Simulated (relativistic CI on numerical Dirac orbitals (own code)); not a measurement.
# Sg XXVI (Sg²⁵⁺): levels and lines

What are the lowest levels and the strongest lines of Sg²⁵⁺? One CI run answers it; further runs change one setting each.

The numbers are computed with relativistic CI on numerical Dirac orbitals (own code) version 4 (Dirac-Coulomb-Breit CI, KLI orbitals optimised for each configuration, model QED (radiative potential, 1s self-energy scaled to tabulated hydrogen-like ionisation energies)), except any that are marked as measured or tabulated.

## (1) Starting point

```
ion                       : Sg²⁵⁺ (Sg XXVI)
nuclear charge            : 106
electrons                 : 81
isotope                   : A = 269
first configuration typed : [Xe] 4f14 5d10 5f 6s2
```

The outer shells:

first configuration typed
```
[Xe] core
4f [↑↓][↑↓][↑↓][↑↓][↑↓][↑↓][↑↓]
5d [↑↓][↑↓][↑↓][↑↓][↑↓]
5f [↑ ][  ][  ][  ][  ][  ][  ]
6s [↑↓]
```

## (2) The main run

Settings, as recorded:

```ini
atom Sg  Z=106  charge=25  electrons=81
nucleus A=269  rms_radius_fm=5.9666
hamiltonian dirac-coulomb  breit=on  qed=on  c_scale=1
orbitals kli  potential=per-configuration
slater_scale 1
correlation none
mixing on
configurations
  [Xe] 4f14 5d10 5f 6s2
  [Xe] 4f14 5d10 5f2 6s
  [Xe] 4f14 5d10 5f 6s 6p
  [Xe] 4f14 5d10 6s2 6p
  [Xe] 4f14 5d10 5f 6s 6d
  [Xe] 4f14 5d10 5g 6s2
  [Xe] 4f14 5d9 5f2 6s2
  [Xe] 4f14 5d10 6s 6p2
  [Xe] 4f14 5d10 5f2 6d
  [Xe] 4f14 5d10 5f2 5g
  [Xe] 4f14 5d10 5f 6s 6f
  [Xe] 4f14 5d10 6s2 6d
  [Xe] 4f14 5d10 5f 5g 6s
  [Xe] 4f14 5d10 5f 6p 6d
  [Xe] 4f14 5d10 5f 6s 6g
  [Xe] 4f14 5d10 5f 5g 6p
  [Xe] 4f14 5d9 5f 5g 6s2
  [Xe] 4f14 5d10 6s2 7s
  [Xe] 4f14 5d10 5f 6s 7s
  [Kr] 4d10 4f14 5s2 5p5 5d10 5f2 6s2
  [Xe] 4f14 5d10 6s2 6f
  [Xe] 4f14 5d10 6s 6p 6f
  [Xe] 4f14 5d10 6s 6d2
  [Xe] 4f14 5d10 5f3
  [Xe] 4f14 5d9 5f4
  [Xe] 4f14 5d10 5f2 6p
  [Xe] 4f14 5d9 5f3 6p
  [Xe] 4f14 5d10 5f 6p2
  [Xe] 4f14 5d10 6p3
  [Xe] 4f14 5d10 5g 6p2
  [Xe] 4f14 5d9 5f2 6p2
  [Xe] 4f14 5d10 6s 6p 6d
  [Xe] 4f14 5d10 6p2 6d
  [Xe] 4f14 5d10 6p 6d2
  [Xe] 4f14 5d10 5g 6s 6p
  [Xe] 4f14 5d10 5g 6p 6d
end
```

Started as:

```sh
$ python run_levels.py task.json out
```

task.json lists these runs, among others, and the program works through them in turn.

Results of the run (chosen fields of its result record, rounded):

```text
{
  "status": "converged",
  "levels [i, E_cm, J2, conf, term, w_term, jj, w_jj, g, tau_s]": [
    [0, 0, 7, "5p6 5d10 5f2 6s", "4H", 0.8539, "5f5/2^2 6s", 0.9728, 0.6978, "-"],
    [1, 2931.3615, 5, "5p6 5d10 5f 6s2", "2F*", 0.9757, "5f5/2", 0.9757, 0.8542, 9.735],
    [2, 8282.1546, 9, "5p6 5d10 5f2 6s", "4H", 0.5261, "5f5/2^2 6s", 0.9372, 0.9833, 0.07048],
    [3, 15343.876, 3, "5p6 5d10 5f2 6s", "4F", 0.7906, "5f5/2^2 6s", 0.9154, 0.4876, 0.002156],
    [4, 21875.776, 5, "5p6 5d10 5f2 6s", "4F", 0.5392, "5f5/2^2 6s", 0.8963, 1.047, 0.001036],
    [5, 35022.28, 9, "5p6 5d10 5f3", "4I*", 0.677, "5f5/2^3", 0.9418, 0.7945, 0.0003753],
    [6, 44335.539, 11, "5p6 5d10 5f2 6s", "4H", 0.8812, "5f5/2 5f7/2 6s", 0.9636, 1.125, 0.0007478],
    [7, 47893.382, 7, "5p6 5d10 5f 6s2", "2F*", 0.976, "5f7/2", 0.976, 1.141, 0.0001632],
    [8, 48070.426, 9, "5p6 5d10 5f2 6s", "4H", 0.419, "5f5/2 5f7/2 6s", 0.9494, 1.061, 0.0008284],
    [9, 50228.048, 7, "5p6 5d10 5f2 6s", "4F", 0.8367, "5f5/2 5f7/2 6s", 0.9852, 1.174, 0.0004479],
    [10, 57477.37, 9, "5p6 5d10 5f2 6s", "2H", 0.5276, "5f5/2 5f7/2 6s", 0.9685, 1.06, 0.0003949],
    [11, 59540.764, 1, "5p6 5d10 5f2 6s", "4P", 0.7328, "5f5/2^2 6s", 0.8632, 2.37, 0.1514],
    [12, 60113.296, 5, "5p6 5d10 5f2 6s", "2F", 0.4251, "5f5/2 5f7/2 6s", 0.9063, 1, 6.891e-05],
    [13, 60711.619, 3, "5p6 5d10 5f3", "4F*", 0.4074, "5f5/2^3", 0.9363, 0.7659, 1.115e-05],
    [14, 61928.051, 7, "5p6 5d10 5f2 6s", "2G", 0.4683, "5f5/2 5f7/2 6s", 0.9466, 0.9849, 0.0002215],
    [15, 68452.458, 13, "5p6 5d10 5f2 6s", "4H", 0.7136, "5f5/2 5f7/2 6s", 0.655, 1.185, 0.003405],
    [16, 71774.604, 11, "5p6 5d10 5f3", "4I*", 0.899, "5f5/2^2 5f7/2", 0.9759, 0.9758, 0.0002518],
    [17, 77093.935, 5, "5p6 5d10 5f3", "4G*", 0.4857, "5f5/2^3", 0.8682, 0.7833, 2.252e-05],
    [18, 77717.825, 5, "5p6 5d10 5f2 6s", "4P", 0.4888, "5f5/2 5f7/2 6s", 0.9794, 1.287, 0.000475],
    [19, 78359.013, 3, "5p6 5d10 5f2 6s", "4P", 0.5857, "5f5/2 5f7/2 6s", 0.9262, 1.336, 2.493e-05],
    [20, 80055.064, 11, "5p6 5d10 5f2 6s", "2I", 0.5435, "5f5/2 5f7/2 6s", 0.8937, 0.9979, 0.002879],
    [21, 86898.32, 9, "5p6 5d10 5f3", "2G*", 0.3523, "5f5/2^2 5f7/2", 0.9312, 1.004, 3.901e-05],
    [22, 88550.322, 3, "5p6 5d10 5f2 6s", "4P", 0.3652, "5f5/2 5f7/2 6s", 0.882, 1.284, 1.471e-05],
    [23, 92611.141, 13, "5p6 5d10 5f3", "4I*", 0.5738, "5f5/2^2 5f7/2", 0.7851, 1.04, 0.0003713],
    [24, 95376.858, 3, "5p6 5d10 5f3", "4S*", 0.427, "5f5/2^2 5f7/2", 0.9654, 1.352, 3.561e-05],
    "... 375 more rows left out ..."
  ],
  "lines, the strongest and those to the lowest levels [upper, lower, type, S_au, A_per_s, branching]": [
    [6, 2, "M1", 12.66, 1334, 0.9975],
    [7, 1, "M1", 3.42, 1048, 0.1711],
    [8, 0, "M1", 3.8, 1138, 0.9431],
    [10, 0, "M1", 1.279, 655.2, 0.2587],
    [10, 2, "M1", 1.388, 445.6, 0.176],
    [195, 69, "E1", 2.535, 4.822e+11, 0.7886],
    [204, 80, "E1", 2.326, 2.764e+11, 0.7749],
    [218, 76, "E1", 2.755, 4.319e+11, 0.6574],
    [222, 79, "E1", 2.065, 3.883e+11, 0.5536],
    [227, 87, "E1", 2.673, 2.794e+11, 0.7106],
    [242, 30, "E1", 0.9019, 2.657e+11, 0.5914],
    [266, 96, "E1", 2.203, 2.287e+11, 0.6401],
    [295, 29, "E1", 1.02, 3.891e+11, 0.6366],
    [296, 44, "E1", 1.039, 3.139e+11, 0.6543],
    [341, 33, "E1", 0.798, 3.768e+11, 0.6053],
    [345, 54, "E1", 1.142, 2.982e+11, 0.7231],
    [371, 0, "E1", 0.794, 6.122e+11, 0.9388],
    [390, 2, "E1", 0.8988, 5.512e+11, 0.8254]
  ],
  "n_levels_all": 6425,
  "total_energy [Ha]": -40382.859721,
  "configurations [conf, odd, states, E_av_cm, breit_Ha, qed_Ha, corr_Ha]": [
    ["5p6 5d10 5f 6s2", 1, 14, 50504.9, 64.02, 46.15, "-"],
    ["5p6 5d10 5f2 6s", 0, 182, 85108, 63.99, 46.13, "-"],
    ["5p6 5d10 5f 6s 6p", 0, 168, 665585, 64.02, 46.14, "-"],
    ["5p6 5d10 6s2 6p", 1, 6, 634600, 64.04, 46.16, "-"],
    ["5p6 5d10 5f 6s 6d", 1, 280, 1.37599e+06, 64, 46.13, "-"],
    ["5p6 5d10 6s2 5g", 0, 18, 1.4969e+06, 64.01, 46.15, "-"],
    ["5p6 5d9 5f2 6s2", 0, 910, 1.57177e+06, 64, 46.15, "-"],
    ["5p6 5d10 6s 6p2", 0, 30, 1.26883e+06, 64.04, 46.14, "-"],
    ["5p6 5d10 5f2 6d", 0, 910, 1.41164e+06, 63.98, 46.11, "-"],
    ["5p6 5d10 5f2 5g", 0, 1638, 1.56692e+06, 63.96, 46.11, "-"],
    ["5p6 5d10 5f 6s 6f", 0, 392, 2.02873e+06, 63.99, 46.13, "-"],
    ["5p6 5d10 6s2 6d", 0, 10, 1.36225e+06, 64.03, 46.15, "-"],
    ["5p6 5d10 5f 6s 5g", 1, 504, 1.52117e+06, 63.99, 46.13, "-"],
    ["5p6 5d10 5f 6p 6d", 0, 840, 2.0136e+06, 64, 46.12, "-"],
    "... 22 more rows left out ..."
  ],
  "radial 5p6 5d10 5f 6s2 [Ha, bohr]": {"<r^-3>(5f)": 32.713, "<r^1>(5f)": 0.67376, "<r^2>(5f)": 0.51543, "<r^4>(5f)": 0.38846, "<r^6>(5f)": 0.39156, "zeta(5f)": 0.058078},
  "radial 5p6 5d10 5f2 6s [Ha, bohr]": {"<r^-3>(5f)": 32.405, "<r^1>(5f)": 0.67611, "<r^2>(5f)": 0.51893, "<r^4>(5f)": 0.39365, "<r^6>(5f)": 0.39933, "F2(5f,5f)": 0.69171, "F4(5f,5f)": 0.47105, "F6(5f,5f)": 0.35469, "zeta(5f)": 0.057301, "<r^1>(6s)": 0.89062, "<r^2>(6s)": 0.87954, "<r^4>(6s)": 1.0279, "G3(5f,6s)": 0.25307}
}
```

Wall time 12 s (1 thread of Arm Neoverse V2, shared host).

Lowest levels:

```
                             level  energy (cm⁻¹)  LS purity (%)  jj purity (%)  radiative lifetime (s)
                      5f2 6s 4H7/2            0.0             85             97                       -
                     5f 6s2 2F°5/2         2931.4             98             98                     9.7
         5f2 6s [5f5/2^2 6s] J=9/2         8282.2             53             94                    0.07
                      5f2 6s 4F3/2        15343.9             79             92                  0.0022
         5f2 6s [5f5/2^2 6s] J=5/2          21876             54             90                   0.001
              5f3 [5f5/2^3] J=9/2°          35022             68             94                 0.00038
                     5f2 6s 4H11/2          44336             88             96                 0.00075
                     5f 6s2 2F°7/2          47893             98             98                 0.00016
     5f2 6s [5f5/2 5f7/2 6s] J=9/2          48070             42             95                 0.00083
                      5f2 6s 4F7/2          50228             84             99                 0.00045
5f2 6s [5f5/2 5f7/2 6s] J=9/2 (ii)          57477             53             97                 0.00039
                      5f2 6s 4P1/2          59541             73             86                    0.15
     5f2 6s [5f5/2 5f7/2 6s] J=5/2          60113             43             91                 6.9e-05
              5f3 [5f5/2^3] J=3/2°          60712             41             94                 1.1e-05
```

Where the configurations lie:

```
configuration  levels among the lowest 60  parity  lowest (cm⁻¹)  highest (cm⁻¹)
       5f2 6s                          24    even            0.0          173546
       5f 6s2                           2     odd         2931.4           47893
          5f3                          34     odd          35022          188651
```

The strongest allowed lines among the lowest 400 of 6425 levels, ranked by gA:

```
                                 upper                                 lower  wavelength (nm)   A (1/s)
                       5f 6s 5g 4H°9/2             5f2 6s [5f5/2^2 6s] J=9/2            6.913  5.51e+11
     5f 6s 6d [5f7/2 6s 6d3/2] J=11/2°       5f 6s 6p [5f7/2 6s 6p1/2] J=9/2            10.25  4.32e+11
                       5f 6s 5g 4H°7/2                          5f2 6s 4H7/2            6.900  6.12e+11
      5f 6s 6d [5f5/2 6s 6d3/2] J=9/2°       5f 6s 6p [5f5/2 6s 6p1/2] J=7/2            10.21  4.82e+11
                    5f2 6d 2K15/2 (ii)                           5f3 2L°17/2            7.856  2.98e+11
     5f 6s 6d [5f7/2 6s 6d5/2] J=11/2°                         5f2 6s 2I13/2            7.622  3.89e+11
     5f2 6d [5f5/2 5f7/2 6d3/2] J=15/2    5f2 6p [5f5/2 5f7/2 6p1/2] J=13/2°            10.66  2.79e+11
5f2 6d [5f5/2 5f7/2 6d5/2] J=13/2 (ii)                           5f3 2L°15/2            7.823  3.14e+11
 5f 6s 6d [5f7/2 6s 6d3/2] J=9/2° (ii)  5f 6s 6p [5f7/2 6s 6p1/2] J=7/2 (ii)            10.25  3.88e+11
     5f2 6d [5f5/2 5f7/2 6d3/2] J=13/2    5f2 6p [5f5/2 5f7/2 6p1/2] J=11/2°            10.68  2.76e+11
```

(Continued in part 2 of 2.)
